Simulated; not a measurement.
# ZnCdO2: a trial structure relaxed, part 2 of 4

Where does this trial cell of ZnCdO2 go when cell and atoms are let free?

DFT PBE, scalar-relativistic, plane waves, PAW.

## (4) A loose first relaxation

Input file input.yaml:

```yaml
crystal:
  lattice:
    - [-1.94059109, 2.43229595, 3.61810583]
    - [1.94059109, -2.43229595, 3.61810583]
    - [1.94059109, 2.43229595, -3.61810583]
  atoms:
    - { symbol: Zn, position: [0.5, 0.5, 0.0] }
    - { symbol: Cd, position: [0.0, 0.5, 0.5] }
    - { symbol: O, position: [0.07447029, 0.07447029, 0.0] }
    - { symbol: O, position: [0.92552971, 0.92552971, 0.0] }
basis:
  ecutwfc: 420
kpoints:
  mp_grid: { grid: [6, 6, 6] }
hamiltonian:
  xc: pbe
scf:
  occupations: { method: gaussian, width: 0.1 }
  lower_state_search: "off"
output:
  forces: true
  stress: true
  eigenvalues: true
relax:
  adjacent_minimum: "off"
  f_tol: 0.04
  max_steps: 70
  cell: { stress_tol: 0.4 }
```

Started as:

```sh
$ dft run input.yaml --threads 1 --pin off --max-ram 2560MiB --backend cpu --events-out ev --progress --plain --runs-dir out
```

What it wrote:

```text
Warning: RAYON_NUM_THREADS=1 ignored (pool sized by the plan → 1); use --threads N
Engine: dft, x86_64-unknown-linux-gnu
Pseudopotentials: kind: paw
Pseudopotential: Zn, paw, valence charge 12, recommended cutoff 420 eV (normal), Zn.paw
Pseudopotential: Cd, paw, valence charge 20, recommended cutoff 420 eV (normal), Cd.paw
Pseudopotential: O, paw, valence charge 6, recommended cutoff 420 eV (normal), O.paw
Functional definition: PBE
  parameter kappa = 0.804
  parameter beta = 0.06672455060314922
  exchange = pbe_x(kappa = kappa, mu = beta*pi^2/3)
  correlation = pbe_c(beta = beta)
Crystal: 4 atoms, lattice volume = 68.311 Å³
Basis set: ecut = 420 eV, 1319 PW (Γ), exchange–correlation on 64×64×64 points (8 copies of the dense FFT grid, shifted against one another)
Bands: 27, of which v1, the nominal top of the filled ones, is band 22 counted from 1 (21 counted from 0)
Symmetry: 8 space group operations
Space group: Immm (ITA 71), of the structure as read, at distance tolerance 4.1e-5 Å
k-points: 46 of 216
Non-local potential: Zn, projectors of the file, l = 0: 2, l = 1: 2, l = 2: 3, l = 3: 1
Non-local potential: Cd, projectors of the file, l = 0: 3, l = 1: 2, l = 2: 2, l = 3: 1
Non-local potential: O, projectors of the file, l = 0: 2, l = 1: 2, l = 2: 1
PAW form: soft (Blöchl's): semilocal exchange-correlation on the pseudo side does not see the compensation charge
PAW one-centre angular grid: Zn, 590 points (default); XC on 64 Gauss nodes
PAW one-centre angular grid: Cd, 590 points (default); XC on 64 Gauss nodes
PAW one-centre angular grid: O, 110 points (default); XC on 64 Gauss nodes
Initial density: superposition of atomic densities (neutral atoms: chi_scale 0, normalization atom), corrected by the library's trained network
Initial wavefunctions: pseudopotential atomic-orbital guess
Functional: x = pbe(κ = 0.804, μ = 0.2195149727645171), c = pbe(β = 0.06672455060314922)
SCF iter   1: F=—  HF=-12696.235081 eV  |F-HF|=—  |Δ(HF+E_count)|=         —  Δρ=1.38e-2  dr2=1.28e-1  ethr=1.77e-3  ⟨swp⟩=5.5  Hψ=5672  notcnv=0
preconditioner: auto → LDOS  [metal: Δε(μ)=0.020 eV  Ē_g=12.090 eV  σ=0.100 eV  W_gap=0.11  n_scr=14 (ndim 8)  ℏωp=26.2 eV  f_vac=0.170  D(μ)=1.67/eV (n_scr^D=14)  β→1.0]
SCF iter   2: F=—  HF=-12696.236125 eV  |F-HF|=—  |Δ(HF+E_count)|=   1.04e-3  Δρ=1.13e-2  dr2=5.84e-2  ethr=2.90e-4  ⟨swp⟩=2.0  Hψ=2728  notcnv=0  defer=32
SCF iter   3: F=—  HF=-12696.218314 eV  |F-HF|=—  |Δ(HF+E_count)|=   1.78e-2  Δρ=4.27e-3  dr2=7.07e-3  ethr=1.33e-4  ⟨swp⟩=2.0  Hψ=2236  notcnv=0  defer=32
SCF iter   4: F=—  HF=-12696.215480 eV  |F-HF|=—  |Δ(HF+E_count)|=   2.83e-3  Δρ=1.35e-3  dr2=1.11e-3  ethr=1.61e-5  ⟨swp⟩=2.0  Hψ=2126  notcnv=0  defer=29
SCF iter   5: F=—  HF=-12696.215339 eV  |F-HF|=—  |Δ(HF+E_count)|=   1.41e-4  Δρ=3.13e-4  dr2=6.95e-5  ethr=2.52e-6  ⟨swp⟩=2.6  Hψ=2142  notcnv=0  defer=29
SCF iter   6: F=—  HF=-12696.215349 eV  |F-HF|=—  |Δ(HF+E_count)|=   1.05e-5  Δρ=5.03e-5  dr2=2.14e-6  ethr=1.58e-7  ⟨swp⟩=2.4  Hψ=1889  notcnv=0  defer=29
SCF iter   7: F=-12696.215350 eV  HF=-12696.215350 eV  |F-HF|=2.34e-8  |Δ(HF+E_count)|=   9.09e-7  Δρ=1.07e-5  dr2=4.43e-8  ethr=2.27e-10  ⟨swp⟩=6.5  Hψ=6053  notcnv=0
SCF 1 converged in 7 iterations: F = -12696.215350 eV  dr2 = 4.43e-8
relax step   1: F+E_penalty+E_count = -12696.21535025 eV  Δ(F+E_penalty+E_count) = +0.000e0 eV  max|allowed force component| = 3.081e1 eV/Å  Δτ_max = 0.0000 Å  P = +52.115 GPa  Ω = 68.311 Å³  (7 SCF iters, dr2 threshold 1.00e-7 eV, accepted)
[... from here on, the SCF cycles and remarks between the steps are left out ...]
relax step   2: F+E_penalty+E_count = -12700.88207184 eV  Δ(F+E_penalty+E_count) = -4.667e0 eV  max|allowed force component| = 8.976e0 eV/Å  Δτ_max = 0.1000 Å  P = +18.924 GPa  Ω = 74.045 Å³  energy of the carried Pulay correction = -1.427e-2 eV  (9 SCF iters, dr2 threshold 4.00e-7 eV, accepted)
relax step   3: F+E_penalty+E_count = -12701.76855515 eV  Δ(F+E_penalty+E_count) = -8.865e-1 eV  max|allowed force component| = 4.202e0 eV/Å  Δτ_max = 0.0163 Å  P = +6.371 GPa  Ω = 83.003 Å³  energy of the carried Pulay correction = -3.442e-2 eV  (8 SCF iters, dr2 threshold 4.00e-7 eV, accepted)
relax step   4: F+E_penalty+E_count = -12702.12212009 eV  Δ(F+E_penalty+E_count) = -3.536e-1 eV  max|allowed force component| = 1.931e0 eV/Å  Δτ_max = 0.0652 Å  P = +1.241 GPa  Ω = 82.973 Å³  energy of the carried Pulay correction = -3.436e-2 eV  (7 SCF iters, dr2 threshold 4.00e-7 eV, accepted)
relax step   5: F+E_penalty+E_count = -12702.28906857 eV  Δ(F+E_penalty+E_count) = -1.669e-1 eV  max|allowed force component| = 1.224e0 eV/Å  Δτ_max = 0.0605 Å  P = -0.392 GPa  Ω = 80.060 Å³  energy of the carried Pulay correction = -2.807e-2 eV  (7 SCF iters, dr2 threshold 4.00e-7 eV, accepted)
relax step   6: F+E_penalty+E_count = -12702.44776225 eV  Δ(F+E_penalty+E_count) = -1.587e-1 eV  max|allowed force component| = 1.076e0 eV/Å  Δτ_max = 0.0656 Å  P = -0.713 GPa  Ω = 76.150 Å³  energy of the carried Pulay correction = -1.923e-2 eV  (8 SCF iters, dr2 threshold 4.00e-7 eV, accepted)
relax step   7: F+E_penalty+E_count = -12702.65693287 eV  Δ(F+E_penalty+E_count) = -2.092e-1 eV  max|allowed force component| = 1.544e0 eV/Å  Δτ_max = 0.0790 Å  P = -0.458 GPa  Ω = 72.052 Å³  energy of the carried Pulay correction = -9.443e-3 eV  (7 SCF iters, dr2 threshold 4.00e-7 eV, accepted)
relax step   8: F+E_penalty+E_count = -12702.95021387 eV  Δ(F+E_penalty+E_count) = -2.933e-1 eV  max|allowed force component| = 2.892e0 eV/Å  Δτ_max = 0.0848 Å  P = +1.263 GPa  Ω = 68.021 Å³  energy of the carried Pulay correction = +7.547e-4 eV  (7 SCF iters, dr2 threshold 4.00e-7 eV, accepted)
relax step   9: F+E_penalty+E_count = -12703.41222476 eV  Δ(F+E_penalty+E_count) = -4.620e-1 eV  max|allowed force component| = 5.260e0 eV/Å  Δτ_max = 0.1006 Å  P = +5.178 GPa  Ω = 64.282 Å³  energy of the carried Pulay correction = +1.077e-2 eV  (9 SCF iters, dr2 threshold 4.00e-7 eV, accepted)
relax step  10: F+E_penalty+E_count = -12703.74208737 eV  Δ(F+E_penalty+E_count) = -3.299e-1 eV  max|allowed force component| = 3.668e0 eV/Å  Δτ_max = 0.1511 Å  P = +18.571 GPa  Ω = 59.593 Å³  energy of the carried Pulay correction = +2.415e-2 eV  (8 SCF iters, dr2 threshold 4.00e-7 eV, accepted)
relax step  11: F+E_penalty+E_count = -12705.44389929 eV  Δ(F+E_penalty+E_count) = -1.702e0 eV  max|allowed force component| = 7.651e-1 eV/Å  Δτ_max = 0.1401 Å  P = +7.821 GPa  Ω = 61.626 Å³  energy of the carried Pulay correction = +1.823e-2 eV  (8 SCF iters, dr2 threshold 4.00e-7 eV, accepted)
relax step  12: F+E_penalty+E_count = -12706.11406312 eV  Δ(F+E_penalty+E_count) = -6.702e-1 eV  max|allowed force component| = 1.049e0 eV/Å  Δτ_max = 0.0511 Å  P = -0.871 GPa  Ω = 64.219 Å³  energy of the carried Pulay correction = +1.094e-2 eV  (7 SCF iters, dr2 threshold 4.00e-7 eV, accepted)
relax step  13: F+E_penalty+E_count = -12706.38340705 eV  Δ(F+E_penalty+E_count) = -2.693e-1 eV  max|allowed force component| = 1.011e0 eV/Å  Δτ_max = 0.1150 Å  P = +1.682 GPa  Ω = 63.526 Å³  energy of the carried Pulay correction = +1.286e-2 eV  (7 SCF iters, dr2 threshold 4.00e-7 eV, accepted)
relax step  14: F+E_penalty+E_count = -12706.52073204 eV  Δ(F+E_penalty+E_count) = -1.373e-1 eV  max|allowed force component| = 1.135e-1 eV/Å  Δτ_max = 0.0153 Å  P = -2.986 GPa  Ω = 64.872 Å³  energy of the carried Pulay correction = +9.150e-3 eV  (7 SCF iters, dr2 threshold 4.00e-7 eV, accepted)
relax step  15: F+E_penalty+E_count = -12706.53699644 eV  Δ(F+E_penalty+E_count) = -1.626e-2 eV  max|allowed force component| = 7.695e-2 eV/Å  Δτ_max = 0.0062 Å  P = -1.288 GPa  Ω = 63.885 Å³  energy of the carried Pulay correction = +1.186e-2 eV  (5 SCF iters, dr2 threshold 4.00e-7 eV, accepted)
relax step  16: F+E_penalty+E_count = -12706.54360176 eV  Δ(F+E_penalty+E_count) = -6.605e-3 eV  max|allowed force component| = 9.057e-2 eV/Å  Δτ_max = 0.0134 Å  P = -0.153 GPa  Ω = 63.414 Å³  energy of the carried Pulay correction = +1.317e-2 eV  (6 SCF iters, dr2 threshold 4.00e-7 eV, accepted)
relax step  17: F+E_penalty+E_count = -12706.54439919 eV  Δ(F+E_penalty+E_count) = -7.974e-4 eV  max|allowed force component| = 8.918e-4 eV/Å  Δτ_max = 0.0052 Å  P = -0.007 GPa  Ω = 63.303 Å³  energy of the carried Pulay correction = +1.348e-2 eV  (4 SCF iters, dr2 threshold 4.00e-7 eV, accepted)
relax step  18: F+E_penalty+E_count = -12706.66148895 eV  Δ(F+E_penalty+E_count) = -1.171e-1 eV  max|allowed force component| = 3.808e-3 eV/Å  Δτ_max = 0.0000 Å  P = +1.942 GPa  Ω = 63.303 Å³  stress off target by 5.75e0 GPa  SCF on the basis re-selected at this cell (its energy is not comparable with the rows above)  (8 SCF iters)
relax step  19: F+E_penalty+E_count = -12706.72611176 eV  Δ(F+E_penalty+E_count) = -6.462e-2 eV  max|allowed force component| = 1.211e-1 eV/Å  Δτ_max = 0.0091 Å  P = +1.202 GPa  Ω = 65.597 Å³  energy of the carried Pulay correction = -6.409e-3 eV  (6 SCF iters, dr2 threshold 4.00e-7 eV, accepted)
relax step  20: F+E_penalty+E_count = -12706.75483020 eV  Δ(F+E_penalty+E_count) = -2.872e-2 eV  max|allowed force component| = 2.738e-2 eV/Å  Δτ_max = 0.0019 Å  P = +0.387 GPa  Ω = 67.855 Å³  energy of the carried Pulay correction = -1.255e-2 eV  (6 SCF iters, dr2 threshold 4.00e-7 eV, accepted)
relax step  21: F+E_penalty+E_count = -12706.75604918 eV  Δ(F+E_penalty+E_count) = -1.219e-3 eV  max|allowed force component| = 4.835e-3 eV/Å  Δτ_max = 0.0023 Å  P = -0.021 GPa  Ω = 69.054 Å³  energy of the carried Pulay correction = -1.573e-2 eV  (6 SCF iters, dr2 threshold 4.00e-7 eV, accepted)
relax step  22: F+E_penalty+E_count = -12706.80056828 eV  Δ(F+E_penalty+E_count) = -4.452e-2 eV  max|allowed force component| = 3.451e-3 eV/Å  Δτ_max = 0.0000 Å  P = +0.834 GPa  Ω = 69.054 Å³  stress off target by 1.89e0 GPa  SCF on the basis re-selected at this cell (its energy is not comparable with the rows above)  (8 SCF iters)
relax step  23: F+E_penalty+E_count = -12706.81366382 eV  Δ(F+E_penalty+E_count) = -1.310e-2 eV  max|allowed force component| = 7.756e-4 eV/Å  Δτ_max = 0.0016 Å  P = +0.523 GPa  Ω = 71.155 Å³  energy of the carried Pulay correction = -6.667e-3 eV  (6 SCF iters, dr2 threshold 4.00e-7 eV, accepted)
relax step  24: F+E_penalty+E_count = -12706.81237339 eV  Δ(F+E_penalty+E_count) = +1.290e-3 eV  max|allowed force component| = 1.389e-3 eV/Å  Δτ_max = 0.0022 Å  P = +0.037 GPa  Ω = 73.774 Å³  energy of the carried Pulay correction = -1.695e-2 eV  (6 SCF iters, dr2 threshold 4.00e-7 eV, accepted)
relax step  25: F+E_penalty+E_count = -12706.83776950 eV  Δ(F+E_penalty+E_count) = -2.540e-2 eV  max|allowed force component| = 6.829e-4 eV/Å  Δτ_max = 0.0000 Å  P = +0.227 GPa  Ω = 73.774 Å³  stress off target by 7.41e-1 GPa  SCF on the basis re-selected at this cell (its energy is not comparable with the rows above)  (7 SCF iters)
relax step  26: F+E_penalty+E_count = -12706.83894227 eV  Δ(F+E_penalty+E_count) = -1.173e-3 eV  max|allowed force component| = 1.182e-2 eV/Å  Δτ_max = 0.0005 Å  P = +0.173 GPa  Ω = 75.646 Å³  energy of the carried Pulay correction = -5.469e-3 eV  (6 SCF iters, dr2 threshold 4.00e-7 eV, accepted)
relax step  27: F+E_penalty+E_count = -12706.83500782 eV  Δ(F+E_penalty+E_count) = +3.934e-3 eV  max|allowed force component| = 1.024e-2 eV/Å  Δτ_max = 0.0020 Å  P = -0.046 GPa  Ω = 77.294 Å³  energy of the carried Pulay correction = -1.102e-2 eV  (8 SCF iters, accepted)
relax step  28: F+E_penalty+E_count = -12706.84931279 eV  Δ(F+E_penalty+E_count) = -1.430e-2 eV  max|allowed force component| = 9.528e-3 eV/Å  Δτ_max = 0.0000 Å  P = +0.036 GPa  Ω = 77.294 Å³  stress off target by 3.29e-1 GPa  SCF on the basis re-selected at this cell (its energy is not comparable with the rows above)  (6 SCF iters)
basis re-selected at this cell: Δ(F+E_penalty+E_count) = -1.430e-2 eV, ΔP = +0.082 GPa vs the last step (what re-selecting the basis moved, of the pressure what is left beyond the Pulay correction that the steps carried, after the strain that the cell walked since its last selection, with what the two solves' SCF thresholds leave and, on support functions, any second-order correction that the steps lacked; it is no measure of the basis error at this ecutwfc). This SCF's stress stands 3.29e-1 GPa from its target on what of the cell is left free (relax.cell.stress_tol is 4.00e-1 GPa) and its largest allowed force component is 9.53e-3 eV/Å (relax.f_tol is 4.00e-2 eV/Å): within both
SCF converged after 6 iterations
Free energy (F): -12706.849313 eV
Harris-Foulkes:  -12706.849313 eV  (|F-HF|=1.17e-7)
Internal energy: -12706.848242 eV  (E = F + TS)
E sigma→0 (E₀):  -12706.848777 eV
Entropy (-TS):   -0.001071 eV (-0.268 meV/atom)
Fermi energy:    5.130151 eV
--- Per-component energies (eV) ---
  E_band       = -584.178003
  E_kinetic    = 981.158355
  E_local      = -6920.966558  (includes V_loc(G=0)·N_el)
  E_nonlocal   = 743.523978
  E_hartree    = 3037.532162
  E_xc         = -458.990627
  E_vxc        = -458.290337  (∫ρ·V_xc dr)
  E_paw        = -6225.212780  (= ΣΔE_a)
  E_vpaw       = -1004.672556  (= ΣTr[D̂ρ^β])
  E_aug_tail   = 0.004388  (compensation charges beyond the density's cutoff)
  E_ewald      = -3863.897159
  E_smearing   = -0.001071  (= −TS)
  E_closure    = 0.000000  (closes the sum)
  Σ components = -12706.849313   (vs F -12706.849313, Δ=0.00e0)
--- Forces (eV/Å), atoms counted from 1 ---
  atom   1  Zn     0.00000000     0.00000000    -0.00000000
  atom   2  Cd     0.00000000     0.00000000    -0.00000000
  atom   3  O      0.00000000     0.00000000    -0.00952808
  atom   4  O      0.00000000     0.00000000     0.00952808
  max |Σ_I F_I| component: 1.73e-18 eV/Å
--- Stress (GPa, compression-positive) ---
       -0.106538       0.000000       0.000000
        0.000000       0.329409       0.000000
        0.000000       0.000000      -0.114524
  P = ⅓ Tr σ = 0.0361 GPa (0.361 kbar)
--- Band table (eV; the first three rows and the last of 46) ---
  k-point 0: bands = ["-95.8657", "-57.1458", "-56.8648", "-56.8526", "-12.6480", "-11.8225", "-3.2007", "-2.5288", "-2.1154", "-1.8919", "-1.7949", "-1.4361", "-1.3035", "-1.2871", "-1.1863", "-1.1601", "1.4888", "2.4191", "2.8137", "3.1516", "3.8813", "5.0284", "5.0691", "8.0889", "11.8250", "13.0113", "14.6020"]
[... 3 lines left out ...]
--- Relaxed structure (24 steps of the walk, 24 accepted, 4 SCFs on fresh bases) ---
  F+E_penalty+E_count = -12706.84931279 eV   max|allowed force component| = 9.528e-3 eV/Å   (the final SCF, on the basis selected at the relaxed cell)
  cell:  # Å, volume = 77.2937 Å³
    - [-1.7119164523314292, 3.5850771532041645, 3.148493419966995]
    - [1.7119164523314292, -3.5850771532041645, 3.148493419966995]
    - [1.7119164523314292, 3.5850771532041645, -3.148493419966995]
  atoms:
    - { symbol: Zn, position: [0.4999999999999999, 0.4999999999999999, -7.374272903436871e-33] }
    - { symbol: Cd, position: [7.491504003943936e-20, 0.5, 0.5] }
    - { symbol: O, position: [0.2207568893414165, 0.2207568893414165, 4.4002887292306185e-33] }
    - { symbol: O, position: [0.7792431106585833, 0.7792431106585833, 3.8330610192094844e-33] }
```

Wall time 3.8 min (1 thread of Intel Xeon Platinum 8259CL at 2.50GHz (Skylake/Cascade Lake), shared host); peak memory 0.48 GiB.

Step by step:

```
step  E - E(step 1) (eV/cell)  largest force component (eV/Å)  pressure (GPa)  volume (Å³)
   1                   0.0000                         30.8104           52.12        68.31
   2                  -4.6667                          8.9756           18.92        74.05
   3                  -5.5532                          4.2015            6.37        83.00
   4                  -5.9068                          1.9305            1.24        82.97
   5                  -6.0737                          1.2240           -0.39        80.06
   6                  -6.2324                          1.0760           -0.71        76.15
   7                  -6.4416                          1.5441           -0.46        72.05
   8                  -6.7349                          2.8919            1.26        68.02
   9                  -7.1969                          5.2605            5.18        64.28
  10                  -7.5267                          3.6681           18.57        59.59
  11                  -9.2285                          0.7651            7.82        61.63
  12                  -9.8987                          1.0489           -0.87        64.22
  13                 -10.1681                          1.0112            1.68        63.53
  14                 -10.3054                          0.1135           -2.99        64.87
  15                 -10.3216                          0.0769           -1.29        63.89
  16                 -10.3283                          0.0906           -0.15        63.41
  17                 -10.3290                          0.0009           -0.01        63.30
  18                 -10.4461                          0.0038            1.94        63.30
  19                 -10.5108                          0.1211            1.20        65.60
  20                 -10.5395                          0.0274            0.39        67.85
  21                 -10.5407                          0.0048           -0.02        69.05
  22                 -10.5852                          0.0035            0.83        69.05
  23                 -10.5983                          0.0008            0.52        71.16
  24                 -10.5970                          0.0014            0.04        73.77
  25                 -10.6224                          0.0007            0.23        73.77
  26                 -10.6236                          0.0118            0.17        75.65
  27                 -10.6197                          0.0102           -0.05        77.29
  28                 -10.6340                          0.0095            0.04        77.29
```

Step 1 is the start. Steps 18, 22, 25, 28 each repeat the geometry before them on a plane-wave basis chosen anew, so the energy can jump there without any move. The walk judges its steps with a correction for the finite basis (Pulay term) that this column leaves out, so accepted steps can climb here and lower ones be refused.

Lengths and angles in the start's conventional setting:

|  | before | after | change |
| --- | --- | --- | --- |
| a (Å) | 3.881 | 3.424 | -11.8 % |
| b (Å) | 4.865 | 7.170 | +47.4 % |
| c (Å) | 7.236 | 6.297 | -13.0 % |
| volume (Å³/atom) | 17.08 | 19.32 | +13.1 % |
| shortest distance (Å) | 1.078 | 1.758 | +63.2 % |
| space group (0.01 Å) | Immm | Immm | same |

The end holds layers, chains or molecules that no bond joins, and this functional has no dispersion term, so the space between them comes out too large.

The run keeps the 8 symmetry operations of the start, so it could not have lowered the symmetry.

## (5) Spin check on a coarse mesh

Input file input.yaml:

```yaml
crystal:
  lattice:
    - [-1.7119164523, 3.14849342, 3.5850771532]
    - [1.7119164523, -3.14849342, 3.5850771532]
    - [1.7119164523, 3.14849342, -3.5850771532]
  atoms:
    - { symbol: Zn, position: [0.5, 0.0, 0.5] }
    - { symbol: Cd, position: [0.0, 0.5, 0.5] }
    - { symbol: O, position: [0.7792431107, 0.0, 0.7792431107], spin: 1.0 }
    - { symbol: O, position: [0.2207568893, 0.0, 0.2207568893], spin: 1.0 }
basis:
  ecutwfc: 420
kpoints:
  mp_grid: { grid: [6, 6, 6] }
hamiltonian:
  xc: pbe
scf:
  occupations: { method: gaussian, width: 0.1 }
  lower_state_search: "off"
output:
  forces: true
  stress: true
  eigenvalues: true
  populations: true
magnetization:
  spin_polarized: true
```

Started as:

```sh
$ dft run input.yaml --threads 1 --pin off --max-ram 2560MiB --backend cpu --events-out ev --progress --plain --runs-dir out
```

What it wrote (excerpt; [...] marks lines left out):

```text
[...]
SCF converged after 17 iterations
Magnetization: 0.0000 μB (22.0000 up, 22.0000 down)
Absolute magnetization: 0.0000 μB (∫|ρ↑−ρ↓|, with the PAW one-centre terms)
Spin contamination: 0.0000 ħ² per cell (⟨S²⟩ above its minimum at these occupations)
[...]
        0.000000      -0.114521      -0.000000
       -0.000000      -0.000000       0.329472
  P = ⅓ Tr σ = 0.0361 GPa (0.361 kbar)
--- Band table (eV; the first three rows and the last of 92) ---
[... band rows left out ...]
[...]
--- Löwdin populations: 4 sites ---
  site symbol       q [e]    m [muB]
     0     Zn     10.6865    -0.0000
     1     Cd     18.5848    -0.0000
     2      O      7.1877     0.0000
     3      O      7.1877     0.0000
  spilling = 0.008029 (of n_electrons = 44.000000)
```

It took 34 s on 1 thread of Intel Xeon Platinum 8259CL at 2.50GHz (Skylake/Cascade Lake), shared host; peak memory 0.51 GiB.

Site by site:

```
atom  Löwdin electrons
 Zn1             10.69
 Cd2             18.59
  O3              7.19
  O4              7.19
```

The Löwdin counts miss 0.35 of the 44 electrons, which the atomic orbitals do not span, so they are no charges.

The same cell is solved with trial moments on O. The largest site moment that stays is 0.00 μB and the cell's total 0.00 μB. The workflow keeps spin only above 0.25 μB on a site, so the next run goes without spin.

[end of part 2 of 4]
